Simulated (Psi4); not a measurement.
# SiF3 (trifluorosilyl): U-wB97M-V/aug-cc-pVDZ

What is the energy change on altering one bond length of SiF3 (trifluorosilyl) at U-wB97M-V/aug-cc-pVDZ? 

The results are computed with Psi4 1.11.

## 1. Starting point

SiF3: 4 atoms, total charge 0, spin state doublet. SMILES: `F[Si](F)F`. The shape is that of a PBE0-D4/def2-TZVP optimisation.

Bond lengths: F1–Si2 1.581 Å, Si2–F3 1.581 Å, Si2–F4 1.581 Å. Angles: F1–Si2–F3 107.9°, F1–Si2–F4 107.9°, F3–Si2–F4 107.9°.

## 2. A single-point energy at U-wB97M-V/aug-cc-pVDZ

The input, job.json:

```json
{
  "schema_name": "qcschema_input",
  "schema_version": 1,
  "molecule": {
    "schema_name": "qcschema_molecule",
    "schema_version": 2,
    "symbols": ["F", "Si", "F", "F"],
    "geometry": [1.48315155, -0.95816673, 2.17639758, -0.53432006, 0.40262505, 0.44272504, -1.8788791, -1.68610813, -1.21762613, 0.93004761, 2.24164982, -1.40149648],
    "molecular_charge": 0,
    "molecular_multiplicity": 2,
    "fix_symmetry": "c1",
    "fix_com": true,
    "fix_orientation": true
  },
  "driver": "energy",
  "model": {
    "method": "wb97m-v",
    "basis": "aug-cc-pVDZ"
  },
  "keywords": {
    "reference": "uks",
    "puream": true,
    "e_convergence": 1e-09,
    "d_convergence": 1e-08,
    "scf_type": "pk",
    "dft_radial_points": 99,
    "dft_spherical_points": 590,
    "maxiter": 100
  }
}
```

The run is started by

```bash
$ psi4 --qcschema job.json -n 1 --memory 1600MB
```

stdout:

```text
[...]
  Running in c1 symmetry.
[...]
  Nuclear repulsion =  176.798451345898798
[...]
  Multiplicity = 2
[...]
  Nalpha       = 21
  Nbeta        = 20
[...]
    Number of basis functions: 96
[...]
   @UKS iter   1:  -588.98110042985468   -5.78851e-01   6.03704e-03 DIIS/ADIIS
[...]
   @UKS iter  11:  -589.09525205752391   -3.29692e-12   3.21332e-09 DIIS
[...]
   @S^2 Observed:                7.507496631E-01
[...]
    Orbital Energies [Eh]
    ---------------------
    Alpha Occupied:
       1A    -66.573657     2A    -24.962943     3A    -24.962930
       4A    -24.962919     5A     -5.586530     6A     -3.902354
       7A     -3.900560     8A     -3.900559     9A     -1.390507
      10A     -1.362751    11A     -1.362729    12A     -0.732277
      13A     -0.653831    14A     -0.653814    15A     -0.625705
      16A     -0.596739    17A     -0.596730    18A     -0.570541
      19A     -0.570522    20A     -0.553610    21A     -0.360462
    Alpha Virtual:
      22A      0.033587    23A      0.033594    24A      0.037429
      25A      0.045676    26A      0.129849    27A      0.129884
[...]
  @UKS Final Energy:  -589.09525205752391
   => Energetics <=
    Nuclear Repulsion Energy =            176.7984513458987976
    One-Electron Energy =               -1170.1031221110811202
    Two-Electron Energy =                 443.2972387846125457
    DFT Exchange-Correlation Energy =     -39.2595697765435503
    Empirical Dispersion Energy =           0.0000000000000000
    VV10 Nonlocal Energy =                  0.1717496995893887
    Total Energy =                       -589.0952520575239078
[...]
 Multipole Moments:
 ------------------------------------------------------------------------------------
     Multipole            Electronic (a.u.)      Nuclear  (a.u.)        Total (a.u.)
 ------------------------------------------------------------------------------------
 L = 1.  Multiply by 2.5417464519 to convert [e a0] to [Debye]
 Dipole X            :          2.3463367           -2.6716003           -0.3252636
 Dipole Y            :         -1.7682092            2.0131253            0.2449161
 Dipole Z            :         -1.9442408            2.2136253            0.2693845
 Magnitude           :                                                    0.4882093
[...]
```

The result, in JSON:

```text
{
 "driver": "energy",
 "model": {
  "method": "wb97m-v",
  "basis": "aug-cc-pVDZ"
 },
 "success": true,
 "return_result": -589.0952520575239,
 "properties": {
  "calcinfo_nbasis": 96,
  "calcinfo_nmo": 96,
  "calcinfo_nalpha": 21,
  "calcinfo_nbeta": 20,
  "calcinfo_natom": 4,
  "nuclear_repulsion_energy": 176.7984513458988,
  "return_energy": -589.0952520575239,
  "scf_one_electron_energy": -1170.1031221110811,
  "scf_two_electron_energy": 443.29723878461255,
  "scf_vv10_energy": 0.17174969958938868,
  "scf_xc_energy": -39.25956977654355,
  "scf_dipole_moment": [-0.32526357044916354, 0.24491610737959246, 0.269384505963278],
  "scf_total_energy": -589.0952520575239,
  "scf_iterations": 11
 }
}
```

Wall time 1.9 min (1 thread of AMD EPYC 7R43 (Zen 3), shared host); peak memory 0.99 GiB.

## 3. The distorted shape

The input, f3si.xyz:

```xyz
4
F3Si
F      0.944990    -0.615055     1.289313
Si    -0.282750     0.213060     0.234280
F     -0.994260    -0.892250    -0.644340
F      0.492160     1.186230    -0.741640
```

The input, job.py:

```python
import psi4

psi4.set_memory('1600 MB')
psi4.set_num_threads(1)
psi4.core.set_output_file('f3si.out', False)

with open('f3si.xyz') as f:
    atoms = ''.join(f.readlines()[2:])
mol = psi4.geometry('0 2\n' + atoms + 'symmetry c1\nno_reorient\nno_com')

psi4.set_options({
    'reference': 'uks',
    'puream': True,
    'e_convergence': 1e-09,
    'd_convergence': 1e-08,
    'scf_type': 'pk',
    'dft_radial_points': 99,
    'dft_spherical_points': 590,
    'maxiter': 100,
})

result, w = psi4.energy("wb97m-v/aug-cc-pVDZ", return_wfn=True)
print(f'total energy {result:.8f} hartree = {result * 27.211386:.5f} eV')
```

The run is started by

```bash
$ python job.py
```

f3si.out:

```text
[...]
  Running in c1 symmetry.
[...]
  Nuclear repulsion =  168.918896705818327
[...]
  Multiplicity = 2
[...]
  Nalpha       = 21
  Nbeta        = 20
[...]
    Number of basis functions: 96
[...]
   @UKS iter   1:  -588.95601664204162   -7.45847e-01   6.19837e-03 DIIS/ADIIS
[...]
   @UKS iter  12:  -589.08297342323704   -6.36646e-12   9.16929e-09 DIIS
[...]
   @S^2 Observed:                7.513248020E-01
[...]
    Orbital Energies [Eh]
    ---------------------
    Alpha Occupied:
       1A    -66.596703     2A    -24.977790     3A    -24.977769
       4A    -24.930319     5A     -5.604307     6A     -3.920609
       7A     -3.918767     8A     -3.917630     9A     -1.395510
      10A     -1.376019    11A     -1.299516    12A     -0.734184
      13A     -0.660307    14A     -0.634900    15A     -0.626742
      16A     -0.593529    17A     -0.581855    18A     -0.578492
      19A     -0.530708    20A     -0.525470    21A     -0.380317
    Alpha Virtual:
      22A      0.028788    23A      0.030541    24A      0.034774
      25A      0.044531    26A      0.105958    27A      0.117439
[...]
  @UKS Final Energy:  -589.08297342323704
   => Energetics <=
    Nuclear Repulsion Energy =            168.9188967058183266
    One-Electron Energy =               -1154.4376865166054813
    Two-Electron Energy =                 435.4549299969199865
    DFT Exchange-Correlation Energy =     -39.1913696851624067
    Empirical Dispersion Energy =           0.0000000000000000
    VV10 Nonlocal Energy =                  0.1722560757925658
    Total Energy =                       -589.0829734232370356
[...]
 Multipole Moments:
 ------------------------------------------------------------------------------------
     Multipole            Electronic (a.u.)      Nuclear  (a.u.)        Total (a.u.)
 ------------------------------------------------------------------------------------
 L = 1.  Multiply by 2.5417464519 to convert [e a0] to [Debye]
 Dipole X            :         -0.6934033            0.0519864           -0.6414170
 Dipole Y            :          0.2820108            0.1760563            0.4580671
 Dipole Z            :         -4.5591785            4.5540831           -0.0050954
 Magnitude           :                                                    0.7882050
[...]
```

The script printed:

```text
total energy -589.08297342 hartree = -16029.76418 eV
```

Wall time 2.1 min (1 thread of AMD EPYC 7R43 (Zen 3), shared host); peak memory 1 GiB.

## 4. Summary of results

Level: U-wB97M-V/aug-cc-pVDZ.

```
                                                          quantity          value
                                         first shape: total energy  -589.09525 Eh
                                        first shape: dipole moment         1.24 D
                   first shape: HOMO energy (highest over α and β)       -9.81 eV
                    first shape: LUMO energy (lowest over α and β)       -2.03 eV
                                                 first shape: ⟨S²⟩          0.751
                                     distorted shape: total energy  -589.08297 Eh
                                    distorted shape: dipole moment         2.00 D
               distorted shape: HOMO energy (highest over α and β)      -10.35 eV
                distorted shape: LUMO energy (lowest over α and β)       -2.61 eV
                                             distorted shape: ⟨S²⟩          0.751
energy change with the F1–Si2 bond stretched from 1.581 to 1.818 Å       0.334 eV
```

In words: With the F1–Si2 bond stretched from 1.581 to 1.818 Å the energy rises by 0.33 eV (32.2 kJ/mol). The first shape isn't relaxed at this level, so the change isn't measured from a minimum.
